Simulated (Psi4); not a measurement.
# TPSS/def2-SVP (core potential) run of SnH3Cl (SMILES [Cl][SnH3]), part 2 of 2

Psi4 1.11. The steps go on from the part before.

### Step 3. The distorted shape

Input file clh3sn.xyz:

```xyz
5
ClH3Sn
Cl    -2.011801     0.180235     0.919661
Sn    -0.003501    -0.196665    -0.207739
H     -0.292901     0.210735    -1.832639
H      0.350299    -1.846365     0.000861
H      1.318200     0.969900     0.637400
```

Input file run.py:

```python
import numpy as np
from ase.calculators.psi4 import Psi4
from ase.io import read

atoms = read('clh3sn.xyz')
calc = Psi4(atoms=atoms, method='tpss', basis='def2-SVP', memory='1600MB', num_threads=1, charge=0, multiplicity=1, label='psi4-calc')
calc.psi4.set_options({'puream': True, 'e_convergence': 1e-09, 'd_convergence': 1e-08, 'scf_type': 'pk', 'dft_radial_points': 99, 'dft_spherical_points': 590})
atoms.calc = calc

forces = atoms.get_forces()
print(f'energy: {atoms.get_potential_energy():.6f} eV')
print('forces / eV A^-1')
print(np.round(forces, 5))
```

Launch:

```
$ python run.py
```

psi4-calc.dat:

```text
gradient() will perform analytic gradient computation.

   => Loading Basis Set <=

    Name: DEF2-SVP
    Role: ORBITAL
    Keyword: BASIS

    !!!  WARNING: ECP capability is in beta. Please check occupations closely.  !!!

         ---------------------------------------------------------
                                   SCF
                              RKS Reference
                        1 Threads,   1525 MiB Core
         ---------------------------------------------------------

  ==> Geometry <==

    Molecular point group: c1
    Full point group: C1

    Geometry (in Angstrom), charge = 0, multiplicity = 1:

       Center              X                  Y                   Z               Mass
    ------------   -----------------  -----------------  -----------------  -----------------
         CL          -1.572369763443     0.293911482310     0.881360733751    34.968852682000
         SN           0.435930236557    -0.082988517690    -0.246039266249   119.902201630000
         H            0.146530236557     0.324411482310    -1.870939266249     1.007825032230
         H            0.789730236557    -1.732688517690    -0.037439266249     1.007825032230
         H            1.757631236557     1.083576482310     0.599099733751     1.007825032230

  Running in c1 symmetry.

  Rotational constants: A =      1.88651  B =      0.10906  C =      0.10845 [cm^-1]
  Rotational constants: A =  56556.08754  B =   3269.41196  C =   3251.19456 [MHz]
  Nuclear repulsion =  113.154314776165151

  Charge       = 0
  Multiplicity = 1
  Electrons    = 42
  Nalpha       = 21
  Nbeta        = 21

  ==> Algorithm <==

  SCF Algorithm Type is PK.
  DIIS enabled.
  MOM disabled.
  Fractional occupation disabled.
  Guess Type is SAD.
  Energy threshold   = 1.00e-09
  Density threshold  = 1.00e-08
  Integral threshold = 1.00e-12

  ==> Primary Basis <==

  Basis Set: DEF2-SVP
    Blend: DEF2-SVP
    Number of shells: 27
    Number of basis functions: 59
    Number of Cartesian functions: 62
    Spherical Harmonics?: true
    Max angular momentum: 2

  Core potential: DEF2-SVP
    Number of shells: 4
    Number of ECP primitives: 18
    Number of ECP core electrons: 28
    Max angular momentum: 3

  ==> DFT Potential <==

   => LibXC <=

    Version 7.1.2

   => Composite Functional: TPSS <=

    TPSS Meta-GGA XC Functional

    Deriv               =              1
    GGA                 =           TRUE
    Meta                =           TRUE

    Exchange Hybrid     =          FALSE
    MP2 Hybrid          =          FALSE

   => Exchange Functionals <=

    1.0000   XC_MGGA_X_TPSS

   => Correlation Functionals <=

    1.0000   XC_MGGA_C_TPSS

   => LibXC Density Thresholds  <==

    XC_MGGA_C_TPSS:  1.00E-15
    XC_MGGA_X_TPSS:  1.00E-15

   => Molecular Quadrature <=

    Radial Scheme          =       TREUTLER
    Pruning Scheme         =           NONE
    Nuclear Scheme         =       TREUTLER

    Blocking Scheme        =         OCTREE
    BS radius alpha        =              1
    Pruning alpha          =              1
    Radial Points          =             99
    Spherical Points       =            590
    Total Points           =         276876
    Total Blocks           =           2041
    Max Points             =            256
    Max Functions          =             59
    Weights Tolerance      =       1.00E-15

  ==> Integral Setup <==

  Using in-core PK algorithm.
   Calculation information:
      Number of atoms:                   5
      Number of AO shells:              27
      Number of primitives:             56
      Number of atomic orbitals:        62
      Number of basis functions:        59

      Integral cutoff                 1.00e-12
      Number of threads:                 1

  Performing in-core PK
  Using 3134670 doubles for integral storage.
  We computed 68521 shell quartets total.
  Whereas there are 71631 unique shell quartets.

  ==> DiskJK: Disk-Based J/K Matrices <==

    J tasked:                  Yes
    K tasked:                   No
    wK tasked:                  No
    Memory [MiB]:              148
    Schwarz Cutoff:          1E-12

  Cached 100.0% of DFT collocation blocks in 0.973 [GiB].

  Minimum eigenvalue in the overlap matrix is 2.2319022688E-02.
  Reciprocal condition number of the overlap matrix is 5.9238329314E-03.
    Using symmetric orthogonalization.

  ==> Pre-Iterations <==

  SCF Guess: Superposition of Atomic Densities via on-the-fly atomic UHF (no occupation information).

   -------------------------
    Irrep   Nso     Nmo
   -------------------------
     A         59      59
   -------------------------
    Total      59      59
   -------------------------

  ==> Iterations <==

                        Total Energy        Delta E     RMS |[F,P]|

   @RKS iter SAD:  -674.81172209952024   -6.74812e+02   0.00000e+00
   @RKS iter   1:  -676.03378360075760   -1.22206e+00   5.46915e-03 ADIIS/DIIS
   @RKS iter   2:  -676.04389643105151   -1.01128e-02   5.29947e-03 ADIIS/DIIS
   @RKS iter   3:  -676.09459418263361   -5.06978e-02   7.21990e-04 ADIIS/DIIS
   @RKS iter   4:  -676.09571905726204   -1.12487e-03   2.36735e-04 ADIIS/DIIS
   @RKS iter   5:  -676.09584711962805   -1.28062e-04   6.11408e-05 DIIS
   @RKS iter   6:  -676.09585811100033   -1.09914e-05   1.07833e-05 DIIS
   @RKS iter   7:  -676.09585855524904   -4.44249e-07   3.09832e-06 DIIS
   @RKS iter   8:  -676.09585858936043   -3.41114e-08   2.49089e-07 DIIS
   @RKS iter   9:  -676.09585858950743   -1.46997e-10   5.21135e-08 DIIS
   @RKS iter  10:  -676.09585858951425   -6.82121e-12   1.12353e-08 DIIS
   @RKS iter  11:  -676.09585858951607   -1.81899e-12   2.45058e-09 DIIS
  Energy and wave function converged.

  ==> Post-Iterations <==

   Electrons on quadrature grid:
      Ntotal   =   42.0000002524 ; deviation = 2.524e-07

    Orbital Energies [Eh]
    ---------------------

    Doubly Occupied:

       1A   -100.950851     2A     -9.224235     3A     -7.009312
       4A     -7.001563     5A     -7.001443     6A     -4.961444
       7A     -3.336447     8A     -3.331381     9A     -3.330841
      10A     -0.982003    11A     -0.976807    12A     -0.975663
      13A     -0.972585    14A     -0.971650    15A     -0.734257
      16A     -0.484606    17A     -0.330810    18A     -0.328620
      19A     -0.311841    20A     -0.268972    21A     -0.266053

    Virtual:

      22A     -0.060107    23A     -0.039961    24A      0.009271
      25A      0.021658    26A      0.152886    27A      0.180617
      28A      0.188645    29A      0.194445    30A      0.271963
      31A      0.273924    32A      0.399962    33A      0.406583
      34A      0.420460    35A      0.532393    36A      0.623882
      37A      0.653118    38A      0.688515    39A      0.758243
      40A      0.762467    41A      0.777158    42A      0.785918
      43A      0.845478    44A      0.932546    45A      0.935142
      46A      1.208748    47A      1.361582    48A      1.471063
      49A      1.476026    50A      1.513266    51A      1.586195
      52A      1.607962    53A      1.706133    54A      1.867862
      55A      1.906306    56A     14.653581    57A     14.729427
      58A     14.858409    59A     51.662376

    Final Occupation by Irrep:
              A
    DOCC [    21 ]
    NA   [    21 ]
    NB   [    21 ]

  @RKS Final Energy:  -676.09585858951607

   => Energetics <=

    Nuclear Repulsion Energy =            113.1543147761651511
    One-Electron Energy =               -1238.8113792408046265
    Two-Electron Energy =                 496.8696779067962552
    DFT Exchange-Correlation Energy =     -47.3084720316728209
    Empirical Dispersion Energy =           0.0000000000000000
    VV10 Nonlocal Energy =                  0.0000000000000000
    Total Energy =                       -676.0958585895160695

Computation Completed

Properties will be evaluated at   0.000000,   0.000000,   0.000000 [a0]

Properties computed using the SCF density matrix

 Multipole Moments:

 ------------------------------------------------------------------------------------
     Multipole            Electronic (a.u.)      Nuclear  (a.u.)        Total (a.u.)
 ------------------------------------------------------------------------------------

 L = 1.  Multiply by 2.5417464519 to convert [e a0] to [Debye]
 Dipole X            :         27.9566920          -27.2988496            0.6578425
 Dipole Y            :         -5.6330030            5.3782499           -0.2547532
 Dipole Z            :        -16.1276533           15.6110083           -0.5166450
 Magnitude           :                                                    0.8744015

 ------------------------------------------------------------------------------------

	total time  =         10 seconds =       0.17 minutes

         ------------------------------------------------------------
                                   SCF GRAD
         ------------------------------------------------------------

  ==> Geometry <==

    Molecular point group: c1
    Full point group: C1

    Geometry (in Angstrom), charge = 0, multiplicity = 1:

       Center              X                  Y                   Z               Mass
    ------------   -----------------  -----------------  -----------------  -----------------
         CL          -1.572369763443     0.293911482310     0.881360733751    34.968852682000
         SN           0.435930236557    -0.082988517690    -0.246039266249   119.902201630000
         H            0.146530236557     0.324411482310    -1.870939266249     1.007825032230
         H            0.789730236557    -1.732688517690    -0.037439266249     1.007825032230
         H            1.757631236557     1.083576482310     0.599099733751     1.007825032230

  Nuclear repulsion =  113.154314776165151

  ==> Basis Set <==

  Basis Set: DEF2-SVP
    Blend: DEF2-SVP
    Number of shells: 27
    Number of basis functions: 59
    Number of Cartesian functions: 62
    Spherical Harmonics?: true
    Max angular momentum: 2

  Core potential: DEF2-SVP
    Number of shells: 4
    Number of ECP primitives: 18
    Number of ECP core electrons: 28
    Max angular momentum: 3

  ==> DirectJKGrad: Integral-Direct SCF Gradients <==

    Gradient:                    1
    J tasked:                  Yes
    K tasked:                   No
    wK tasked:                  No
    Integrals threads:           1
    Schwarz Cutoff:          1E-12

  ==> DFT Potential <==

   => LibXC <=

    Version 7.1.2

   => Composite Functional: TPSS <=

    TPSS Meta-GGA XC Functional

    Deriv               =              1
    GGA                 =           TRUE
    Meta                =           TRUE

    Exchange Hybrid     =          FALSE
    MP2 Hybrid          =          FALSE

   => Exchange Functionals <=

    1.0000   XC_MGGA_X_TPSS

   => Correlation Functionals <=

    1.0000   XC_MGGA_C_TPSS

   => LibXC Density Thresholds  <==

    XC_MGGA_C_TPSS:  1.00E-15
    XC_MGGA_X_TPSS:  1.00E-15

   => Molecular Quadrature <=

    Radial Scheme          =       TREUTLER
    Pruning Scheme         =           NONE
    Nuclear Scheme         =       TREUTLER

    Blocking Scheme        =         OCTREE
    BS radius alpha        =              1
    Pruning alpha          =              1
    Radial Points          =             99
    Spherical Points       =            590
    Total Points           =         276876
    Total Blocks           =           2041
    Max Points             =            256
    Max Functions          =             59
    Weights Tolerance      =       1.00E-15

  -Total Gradient:
     Atom            X                  Y                   Z
    ------   -----------------  -----------------  -----------------
       1        0.009514324285    -0.001939981161    -0.005513921673
       2       -0.033049706105    -0.024361078870    -0.015755566121
       3       -0.000513223277    -0.001918296729     0.004207196167
       4       -0.002331013866     0.003889256802    -0.000979799708
       5        0.026375078507     0.024333181806     0.018047149791

	total time  =          1 seconds =       0.02 minutes
```

The script printed:

```text
energy: -18397.505398 eV
forces / eV A^-1
[[-0.48925  0.09976  0.28354]
 [ 1.69948  1.2527   0.81018]
 [ 0.02639  0.09864 -0.21634]
 [ 0.11987 -0.19999  0.05038]
 [-1.35626 -1.25126 -0.92802]]
```

It took 12 s on 1 thread of AMD EPYC 9R45 (Zen 5), shared host; peak memory 1.3 GiB.

### Step 4. Outcome

The summary covers parts 1 to 2.

At TPSS/def2-SVP (core potential):

| quantity | value |
| --- | --- |
| first shape: total energy | -676.10647 Eh |
| first shape: dipole moment | 2.36 D |
| first shape: HOMO energy | -7.23 eV |
| first shape: LUMO energy | -1.33 eV |
| first shape: HOMO–LUMO gap | 5.89 eV |
| first shape: largest force on an atom | 0.620 eV/Å |
| distorted shape: total energy | -676.09586 Eh |
| distorted shape: dipole moment | 2.22 D |
| distorted shape: HOMO energy | -7.24 eV |
| distorted shape: LUMO energy | -1.64 eV |
| distorted shape: HOMO–LUMO gap | 5.60 eV |
| distorted shape: largest force on an atom | 2.261 eV/Å |
| energy change with the Sn2–H5 bond stretched from 1.700 to 1.955 Å | 0.289 eV |

What this shows: With the Sn2–H5 bond stretched from 1.700 to 1.955 Å the energy rises by 0.29 eV (6.7 kcal/mol). The first shape isn't relaxed at this level, so the change isn't measured from a minimum. The largest force (first shape) is 0.62 eV/Å: the shape isn't a stationary point for this species at this level.
